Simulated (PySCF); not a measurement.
# Al2BH6O8−, a cluster of ions: interaction energy, part 2 of 4

PySCF 2.14.0. Atoms count from 0, parts from 1. Earlier steps stand in the parts before.

## Step 4: Counterpoise and decomposition: 2.01 Å

Job settings and geometry (Å):

```
{"job": {"kind": "inter", "xc": "wB97M-D3(BJ)", "basis": "def2-SVP"}, "charge": -1, "multiplicity": 1, "parts": [{"atoms": "0-4", "charge": 1, "multiplicity": 1}, {"atoms": "5-13", "charge": -1, "multiplicity": 1}, {"atoms": "14-16", "charge": -1, "multiplicity": 1}]}
Al    -0.584719     0.290366     0.402885
O      0.879502     0.167534     1.233497
O     -0.548860    -0.705352    -0.960077
H      1.179551     0.583736     2.028093
H     -1.205367    -0.864101    -1.622661
O     -2.037057     0.304643     1.345480
Al    -2.664250     2.200708     0.893367
O     -2.594697     2.536137     2.576399
O     -1.020055     1.993746    -0.000274
O     -4.021795     1.483798     0.124845
H     -2.583514    -0.213130     1.919035
H     -2.715216     3.404494     2.932487
H     -0.619932     2.678255    -0.525333
H     -4.649153     1.962447    -0.397147
O     -3.556739     6.350551    -0.426342
B     -3.189421     5.225326    -0.126327
O     -2.799744     4.068256     0.173641
```

Method: wB97M-D3(BJ)/def2-SVP interaction energy, counterpoise and uncorrected, gas phase.

The log of the run:

```text
part 1, own basis, geometry of the cluster: E = -393.7106592138 (as before)

part 2, own basis, geometry of the cluster: E = -545.6447596338 (as before)

part 3, own basis, geometry of the cluster
coarse grid: 15544 points
cycle   1  E = -175.1254214895  dE =  2.823e-01  |g| = 1.048e+00  |ddm| = 2.203e+00
cycle   2  E = -175.0925457623  dE =  3.288e-02  |g| = 1.188e+00  |ddm| = 1.299e+00
cycle   3  E = -175.3425778929  dE = -2.500e-01  |g| = 3.150e-02  |ddm| = 7.109e-01
cycle   4  E = -175.3429979648  dE = -4.201e-04  |g| = 2.293e-02  |ddm| = 5.267e-02
cycle   5  E = -175.3430989250  dE = -1.010e-04  |g| = 1.074e-02  |ddm| = 2.227e-02
cycle   6  E = -175.3431270817  dE = -2.816e-05  |g| = 1.726e-03  |ddm| = 1.220e-02
cycle   7  E = -175.3431282296  dE = -1.148e-06  |g| = 2.882e-04  |ddm| = 2.758e-03
final grid: 33624 points
cycle   8  E = -175.3430983341  dE = -6.597e-08  |g| = 1.129e-04  |ddm| = 8.223e-04
cycle   9  E = -175.3430983420  dE = -7.921e-09  |g| = 8.558e-05  |ddm| = 3.003e-04
cycle  10  E = -175.3430983437  dE = -1.700e-09  |g| = 4.306e-05  |ddm| = 9.229e-05
cycle  11  E = -175.3430983445  dE = -7.347e-10  |g| = 8.290e-06  |ddm| = 9.171e-05
converged SCF energy = -175.3430983445

part 1, own basis, relaxed alone: E = -393.7521099390 (as before)

part 2, own basis, relaxed alone: E = -545.7708802571 (as before)

part 3, own basis, relaxed alone: E = -175.3448650227 (as before)

cluster
final grid: 156888 points
cycle   1  E = -1115.3032788720  dE = -2.803e-01  |g| = 2.484e-01  |ddm| = 1.808e+00
cycle   2  E = -1115.3196912646  dE = -1.641e-02  |g| = 1.581e-01  |ddm| = 4.766e-01
cycle   3  E = -1115.3243262141  dE = -4.635e-03  |g| = 4.957e-02  |ddm| = 1.403e-01
cycle   4  E = -1115.3250008647  dE = -6.747e-04  |g| = 1.230e-02  |ddm| = 5.965e-02
cycle   5  E = -1115.3250708988  dE = -7.003e-05  |g| = 3.949e-03  |ddm| = 2.779e-02
cycle   6  E = -1115.3250747921  dE = -3.893e-06  |g| = 1.660e-03  |ddm| = 5.016e-03
cycle   7  E = -1115.3250756857  dE = -8.936e-07  |g| = 4.717e-04  |ddm| = 2.743e-03
cycle   8  E = -1115.3250757520  dE = -6.632e-08  |g| = 2.494e-04  |ddm| = 8.033e-04
cycle   9  E = -1115.3250757683  dE = -1.630e-08  |g| = 4.113e-05  |ddm| = 3.161e-04
cycle  10  E = -1115.3250757694  dE = -1.155e-09  |g| = 1.107e-05  |ddm| = 1.105e-04
cycle  11  E = -1115.3250757696  dE = -1.141e-10  |g| = 4.994e-06  |ddm| = 4.067e-05
converged SCF energy = -1115.3250757696

part 1 in the basis of the cluster
final grid: 156888 points
cycle   1  E = -393.7148464482  dE = -4.189e-03  |g| = 1.258e-02  |ddm| = 3.605e-01
cycle   2  E = -393.7149270564  dE = -8.061e-05  |g| = 4.199e-03  |ddm| = 5.570e-02
cycle   3  E = -393.7149293967  dE = -2.340e-06  |g| = 4.160e-03  |ddm| = 1.193e-02
cycle   4  E = -393.7149328065  dE = -3.410e-06  |g| = 2.873e-04  |ddm| = 3.516e-03
cycle   5  E = -393.7149328404  dE = -3.398e-08  |g| = 4.822e-05  |ddm| = 7.168e-04
cycle   6  E = -393.7149328425  dE = -2.010e-09  |g| = 1.329e-05  |ddm| = 1.361e-04
cycle   7  E = -393.7149328426  dE = -1.277e-10  |g| = 4.858e-06  |ddm| = 2.516e-05
converged SCF energy = -393.7149328426

part 2 in the basis of the cluster
final grid: 156888 points
cycle   1  E = -545.6732523562  dE = -2.847e-02  |g| = 6.301e-02  |ddm| = 1.246e+00
cycle   2  E = -545.6752289466  dE = -1.977e-03  |g| = 4.441e-02  |ddm| = 3.117e-01
cycle   3  E = -545.6756908559  dE = -4.619e-04  |g| = 1.881e-02  |ddm| = 9.815e-02
cycle   4  E = -545.6758231498  dE = -1.323e-04  |g| = 2.634e-03  |ddm| = 7.153e-02
cycle   5  E = -545.6758260394  dE = -2.890e-06  |g| = 1.648e-03  |ddm| = 7.733e-03
cycle   6  E = -545.6758269018  dE = -8.624e-07  |g| = 3.379e-04  |ddm| = 3.257e-03
cycle   7  E = -545.6758269650  dE = -6.321e-08  |g| = 1.031e-04  |ddm| = 8.453e-04
cycle   8  E = -545.6758269751  dE = -1.012e-08  |g| = 7.218e-05  |ddm| = 3.464e-04
cycle   9  E = -545.6758269783  dE = -3.127e-09  |g| = 1.805e-05  |ddm| = 1.753e-04
cycle  10  E = -545.6758269788  dE = -5.001e-10  |g| = 4.588e-06  |ddm| = 8.249e-05
converged SCF energy = -545.6758269788

part 3 in the basis of the cluster
final grid: 156888 points
cycle   1  E = -175.3573712712  dE = -1.427e-02  |g| = 4.319e-02  |ddm| = 6.977e-01
cycle   2  E = -175.3583229645  dE = -9.517e-04  |g| = 3.031e-02  |ddm| = 1.287e-01
cycle   3  E = -175.3585116534  dE = -1.887e-04  |g| = 1.536e-02  |ddm| = 3.516e-02
cycle   4  E = -175.3585734140  dE = -6.176e-05  |g| = 3.537e-03  |ddm| = 1.951e-02
cycle   5  E = -175.3585760254  dE = -2.611e-06  |g| = 7.226e-04  |ddm| = 3.007e-03
cycle   6  E = -175.3585762159  dE = -1.904e-07  |g| = 1.455e-04  |ddm| = 1.531e-03
cycle   7  E = -175.3585762240  dE = -8.115e-09  |g| = 2.129e-05  |ddm| = 3.629e-04
cycle   8  E = -175.3585762244  dE = -4.519e-10  |g| = 4.808e-06  |ddm| = 8.354e-05
converged SCF energy = -175.3585762244

Interaction energy (kcal/mol)
  counterpoise     -366.087
  uncorrected      -397.961
  dispersion part    -4.805
  deformation       106.251
  binding          -259.836

Decomposition of the uncorrected value (kcal/mol)
  electrostatic    -382.176
  Pauli             178.593
  orbital          -189.574
  dispersion         -4.805

Charge of each part in the cluster: 0.645 -0.825 -0.821
```

Wall time 5.8 min (1 thread of Intel Xeon at 2.50GHz, shared host); peak memory 0.69 GiB.

Counterpoise interaction energy: -366.1 kcal/mol.

## Step 5: Counterpoise and decomposition: 1.73 Å

Settings changed since step 4:

```diff
@@ -15,4 +15,4 @@
 H     -4.649153     1.962447    -0.397147
-O     -3.556739     6.350551    -0.426342
-B     -3.189421     5.225326    -0.126327
-O     -2.799744     4.068256     0.173641
+O     -3.538263     6.095885    -0.328197
+B     -3.170945     4.970660    -0.028182
+O     -2.781267     3.813591     0.271786
```

Method: wB97M-D3(BJ)/def2-SVP interaction energy, counterpoise and uncorrected, gas phase.

The log of the run:

```text
part 1, own basis, geometry of the cluster: E = -393.7106592138 (as before)

part 2, own basis, geometry of the cluster: E = -545.6447596338 (as before)

part 3, own basis, geometry of the cluster
coarse grid: 15544 points
cycle   1  E = -175.1254215363  dE =  2.823e-01  |g| = 1.048e+00  |ddm| = 2.203e+00
cycle   2  E = -175.0925460059  dE =  3.288e-02  |g| = 1.188e+00  |ddm| = 1.299e+00
cycle   3  E = -175.3425778833  dE = -2.500e-01  |g| = 3.150e-02  |ddm| = 7.109e-01
cycle   4  E = -175.3429979564  dE = -4.201e-04  |g| = 2.293e-02  |ddm| = 5.267e-02
cycle   5  E = -175.3430989141  dE = -1.010e-04  |g| = 1.074e-02  |ddm| = 2.227e-02
cycle   6  E = -175.3431270707  dE = -2.816e-05  |g| = 1.726e-03  |ddm| = 1.220e-02
cycle   7  E = -175.3431282186  dE = -1.148e-06  |g| = 2.882e-04  |ddm| = 2.758e-03
final grid: 33624 points
cycle   8  E = -175.3430983235  dE = -6.597e-08  |g| = 1.129e-04  |ddm| = 8.223e-04
cycle   9  E = -175.3430983315  dE = -7.921e-09  |g| = 8.558e-05  |ddm| = 3.003e-04
cycle  10  E = -175.3430983332  dE = -1.699e-09  |g| = 4.306e-05  |ddm| = 9.229e-05
cycle  11  E = -175.3430983339  dE = -7.346e-10  |g| = 8.290e-06  |ddm| = 9.171e-05
converged SCF energy = -175.3430983339

part 1, own basis, relaxed alone: E = -393.7521099390 (as before)

part 2, own basis, relaxed alone: E = -545.7708802571 (as before)

part 3, own basis, relaxed alone: E = -175.3448650227 (as before)

cluster
final grid: 156888 points
cycle   1  E = -1115.2985982883  dE = -3.018e-01  |g| = 2.499e-01  |ddm| = 1.925e+00
cycle   2  E = -1115.3153371111  dE = -1.674e-02  |g| = 1.514e-01  |ddm| = 4.930e-01
cycle   3  E = -1115.3195696148  dE = -4.233e-03  |g| = 5.553e-02  |ddm| = 1.438e-01
cycle   4  E = -1115.3202976190  dE = -7.280e-04  |g| = 1.667e-02  |ddm| = 6.131e-02
cycle   5  E = -1115.3203830172  dE = -8.540e-05  |g| = 9.125e-03  |ddm| = 2.860e-02
cycle   6  E = -1115.3204006400  dE = -1.762e-05  |g| = 1.534e-03  |ddm| = 8.083e-03
cycle   7  E = -1115.3204017748  dE = -1.135e-06  |g| = 5.894e-04  |ddm| = 3.614e-03
cycle   8  E = -1115.3204018883  dE = -1.135e-07  |g| = 2.233e-04  |ddm| = 1.008e-03
cycle   9  E = -1115.3204019054  dE = -1.705e-08  |g| = 4.436e-05  |ddm| = 4.080e-04
cycle  10  E = -1115.3204019067  dE = -1.365e-09  |g| = 1.217e-05  |ddm| = 1.228e-04
cycle  11  E = -1115.3204019068  dE = -1.282e-10  |g| = 5.979e-06  |ddm| = 4.394e-05
converged SCF energy = -1115.3204019068

part 1 in the basis of the cluster
final grid: 156888 points
cycle   1  E = -393.7148657802  dE = -4.208e-03  |g| = 1.261e-02  |ddm| = 3.658e-01
cycle   2  E = -393.7149467430  dE = -8.096e-05  |g| = 4.217e-03  |ddm| = 5.645e-02
cycle   3  E = -393.7149490996  dE = -2.357e-06  |g| = 4.175e-03  |ddm| = 1.205e-02
cycle   4  E = -393.7149525344  dE = -3.435e-06  |g| = 2.881e-04  |ddm| = 3.541e-03
cycle   5  E = -393.7149525686  dE = -3.427e-08  |g| = 4.843e-05  |ddm| = 7.240e-04
cycle   6  E = -393.7149525707  dE = -2.029e-09  |g| = 1.340e-05  |ddm| = 1.373e-04
cycle   7  E = -393.7149525708  dE = -1.304e-10  |g| = 5.151e-06  |ddm| = 2.533e-05
converged SCF energy = -393.7149525708

part 2 in the basis of the cluster
final grid: 156888 points
cycle   1  E = -545.6743419794  dE = -2.956e-02  |g| = 6.393e-02  |ddm| = 1.262e+00
cycle   2  E = -545.6763602406  dE = -2.018e-03  |g| = 4.513e-02  |ddm| = 3.095e-01
cycle   3  E = -545.6768352658  dE = -4.750e-04  |g| = 1.896e-02  |ddm| = 9.861e-02
cycle   4  E = -545.6769697632  dE = -1.345e-04  |g| = 2.701e-03  |ddm| = 7.073e-02
cycle   5  E = -545.6769727595  dE = -2.996e-06  |g| = 1.682e-03  |ddm| = 7.873e-03
cycle   6  E = -545.6769736523  dE = -8.928e-07  |g| = 3.438e-04  |ddm| = 3.331e-03
cycle   7  E = -545.6769737167  dE = -6.444e-08  |g| = 1.023e-04  |ddm| = 8.722e-04
cycle   8  E = -545.6769737264  dE = -9.708e-09  |g| = 7.178e-05  |ddm| = 3.423e-04
cycle   9  E = -545.6769737294  dE = -2.983e-09  |g| = 1.813e-05  |ddm| = 1.704e-04
cycle  10  E = -545.6769737299  dE = -4.761e-10  |g| = 4.569e-06  |ddm| = 8.048e-05
converged SCF energy = -545.6769737299

part 3 in the basis of the cluster
final grid: 156888 points
cycle   1  E = -175.3595917259  dE = -1.649e-02  |g| = 4.681e-02  |ddm| = 7.853e-01
cycle   2  E = -175.3606235942  dE = -1.032e-03  |g| = 3.357e-02  |ddm| = 1.367e-01
cycle   3  E = -175.3608505729  dE = -2.270e-04  |g| = 1.608e-02  |ddm| = 3.739e-02
cycle   4  E = -175.3609171276  dE = -6.655e-05  |g| = 3.934e-03  |ddm| = 2.010e-02
cycle   5  E = -175.3609203250  dE = -3.197e-06  |g| = 7.682e-04  |ddm| = 3.333e-03
cycle   6  E = -175.3609205390  dE = -2.140e-07  |g| = 1.494e-04  |ddm| = 1.631e-03
cycle   7  E = -175.3609205473  dE = -8.319e-09  |g| = 2.218e-05  |ddm| = 3.650e-04
cycle   8  E = -175.3609205478  dE = -4.362e-10  |g| = 4.481e-06  |ddm| = 8.505e-05
converged SCF energy = -175.3609205478

Interaction energy (kcal/mol)
  counterpoise     -361.346
  uncorrected      -395.423
  dispersion part    -5.200
  deformation       106.251
  binding          -255.095

Decomposition of the uncorrected value (kcal/mol)
  electrostatic    -427.958
  Pauli             240.791
  orbital          -203.057
  dispersion         -5.200

Charge of each part in the cluster: 0.640 -0.842 -0.798
```

It took 5.7 min on 1 thread of Intel Xeon at 2.50GHz, shared host; peak memory 0.7 GiB.

In short: -361.3 kcal/mol with counterpoise, basis-set superposition error 34.08.

## Step 6: Interaction energy: 2.28 Å

Settings changed since step 5:

```diff
@@ -15,4 +15,4 @@
 H     -4.649153     1.962447    -0.397147
-O     -3.538263     6.095885    -0.328197
-B     -3.170945     4.970660    -0.028182
-O     -2.781267     3.813591     0.271786
+O     -3.575216     6.605217    -0.524486
+B     -3.207897     5.479992    -0.224471
+O     -2.818220     4.322922     0.075497
```

With the program's defaults for keys left out, this is: wB97M-D3(BJ)/def2-SVP interaction energy, counterpoise and uncorrected, gas phase.

The log of the run:

```text
part 1, own basis, geometry of the cluster: E = -393.7106592138 (as before)

part 2, own basis, geometry of the cluster: E = -545.6447596338 (as before)

part 3, own basis, geometry of the cluster
coarse grid: 15544 points
cycle   1  E = -175.1254214989  dE =  2.823e-01  |g| = 1.048e+00  |ddm| = 2.203e+00
cycle   2  E = -175.0925456808  dE =  3.288e-02  |g| = 1.188e+00  |ddm| = 1.299e+00
cycle   3  E = -175.3425779277  dE = -2.500e-01  |g| = 3.150e-02  |ddm| = 7.109e-01
cycle   4  E = -175.3429980003  dE = -4.201e-04  |g| = 2.293e-02  |ddm| = 5.267e-02
cycle   5  E = -175.3430989595  dE = -1.010e-04  |g| = 1.074e-02  |ddm| = 2.227e-02
cycle   6  E = -175.3431271162  dE = -2.816e-05  |g| = 1.726e-03  |ddm| = 1.220e-02
cycle   7  E = -175.3431282641  dE = -1.148e-06  |g| = 2.882e-04  |ddm| = 2.758e-03
final grid: 33624 points
cycle   8  E = -175.3430983689  dE = -6.597e-08  |g| = 1.129e-04  |ddm| = 8.223e-04
cycle   9  E = -175.3430983768  dE = -7.921e-09  |g| = 8.558e-05  |ddm| = 3.003e-04
cycle  10  E = -175.3430983785  dE = -1.700e-09  |g| = 4.306e-05  |ddm| = 9.229e-05
cycle  11  E = -175.3430983793  dE = -7.352e-10  |g| = 8.290e-06  |ddm| = 9.171e-05
converged SCF energy = -175.3430983793

part 1, own basis, relaxed alone: E = -393.7521099390 (as before)

part 2, own basis, relaxed alone: E = -545.7708802571 (as before)

part 3, own basis, relaxed alone: E = -175.3448650227 (as before)

cluster
final grid: 156888 points
cycle   1  E = -1115.2868161151  dE = -2.624e-01  |g| = 2.544e-01  |ddm| = 1.755e+00
cycle   2  E = -1115.3026760982  dE = -1.586e-02  |g| = 1.732e-01  |ddm| = 4.747e-01
cycle   3  E = -1115.3081998567  dE = -5.524e-03  |g| = 5.002e-02  |ddm| = 1.457e-01
cycle   4  E = -1115.3088963908  dE = -6.965e-04  |g| = 1.416e-02  |ddm| = 5.957e-02
cycle   5  E = -1115.3089702450  dE = -7.385e-05  |g| = 8.230e-03  |ddm| = 2.874e-02
cycle   6  E = -1115.3089842893  dE = -1.404e-05  |g| = 1.631e-03  |ddm| = 6.684e-03
cycle   7  E = -1115.3089853226  dE = -1.033e-06  |g| = 7.415e-04  |ddm| = 3.313e-03
cycle   8  E = -1115.3089854677  dE = -1.451e-07  |g| = 1.994e-04  |ddm| = 9.512e-04
cycle   9  E = -1115.3089854838  dE = -1.614e-08  |g| = 3.474e-05  |ddm| = 4.198e-04
cycle  10  E = -1115.3089854849  dE = -1.051e-09  |g| = 1.169e-05  |ddm| = 1.072e-04
cycle  11  E = -1115.3089854850  dE = -1.073e-10  |g| = 7.803e-06  |ddm| = 3.686e-05
converged SCF energy = -1115.3089854850

part 1 in the basis of the cluster
final grid: 156888 points
cycle   1  E = -393.7148294285  dE = -4.172e-03  |g| = 1.255e-02  |ddm| = 3.561e-01
cycle   2  E = -393.7149097522  dE = -8.032e-05  |g| = 4.184e-03  |ddm| = 5.510e-02
cycle   3  E = -393.7149120798  dE = -2.328e-06  |g| = 4.147e-03  |ddm| = 1.183e-02
cycle   4  E = -393.7149154673  dE = -3.388e-06  |g| = 2.868e-04  |ddm| = 3.494e-03
cycle   5  E = -393.7149155011  dE = -3.378e-08  |g| = 4.807e-05  |ddm| = 7.109e-04
cycle   6  E = -393.7149155031  dE = -1.993e-09  |g| = 1.321e-05  |ddm| = 1.352e-04
cycle   7  E = -393.7149155032  dE = -1.295e-10  |g| = 4.625e-06  |ddm| = 2.502e-05
converged SCF energy = -393.7149155032

part 2 in the basis of the cluster
final grid: 156888 points
cycle   1  E = -545.6722867984  dE = -2.750e-02  |g| = 6.217e-02  |ddm| = 1.243e+00
cycle   2  E = -545.6742288890  dE = -1.942e-03  |g| = 4.374e-02  |ddm| = 3.147e-01
cycle   3  E = -545.6746792893  dE = -4.504e-04  |g| = 1.867e-02  |ddm| = 9.814e-02
cycle   4  E = -545.6748098032  dE = -1.305e-04  |g| = 2.565e-03  |ddm| = 7.245e-02
cycle   5  E = -545.6748125893  dE = -2.786e-06  |g| = 1.621e-03  |ddm| = 7.602e-03
cycle   6  E = -545.6748134266  dE = -8.372e-07  |g| = 3.302e-04  |ddm| = 3.187e-03
cycle   7  E = -545.6748134888  dE = -6.225e-08  |g| = 1.044e-04  |ddm| = 8.249e-04
cycle   8  E = -545.6748134995  dE = -1.064e-08  |g| = 7.263e-05  |ddm| = 3.543e-04
cycle   9  E = -545.6748135028  dE = -3.293e-09  |g| = 1.811e-05  |ddm| = 1.816e-04
cycle  10  E = -545.6748135033  dE = -5.234e-10  |g| = 4.632e-06  |ddm| = 8.532e-05
converged SCF energy = -545.6748135033

part 3 in the basis of the cluster
final grid: 156888 points
cycle   1  E = -175.3553936246  dE = -1.230e-02  |g| = 3.957e-02  |ddm| = 6.306e-01
cycle   2  E = -175.3562606638  dE = -8.670e-04  |g| = 2.719e-02  |ddm| = 1.212e-01
cycle   3  E = -175.3564159915  dE = -1.553e-04  |g| = 1.454e-02  |ddm| = 3.289e-02
cycle   4  E = -175.3564723137  dE = -5.632e-05  |g| = 3.140e-03  |ddm| = 1.885e-02
cycle   5  E = -175.3564743950  dE = -2.081e-06  |g| = 6.798e-04  |ddm| = 2.689e-03
cycle   6  E = -175.3564745646  dE = -1.696e-07  |g| = 1.373e-04  |ddm| = 1.429e-03
cycle   7  E = -175.3564745722  dE = -7.655e-09  |g| = 2.119e-05  |ddm| = 3.495e-04
cycle   8  E = -175.3564745727  dE = -5.085e-10  |g| = 5.149e-06  |ddm| = 8.707e-05
converged SCF energy = -175.3564745727

Interaction energy (kcal/mol)
  counterpoise     -357.627
  uncorrected      -387.540
  dispersion part    -4.476
  deformation       106.251
  binding          -251.376

Decomposition of the uncorrected value (kcal/mol)
  electrostatic    -357.718
  Pauli             153.223
  orbital          -178.569
  dispersion         -4.476

Charge of each part in the cluster: 0.651 -0.797 -0.854
```

Wall time 4.1 min (1 thread of Intel Xeon at 2.50GHz, shared host); peak memory 0.69 GiB.

In short: -357.6 kcal/mol with counterpoise, basis-set superposition error 29.91.

(Part 2 of 4 ends here.)
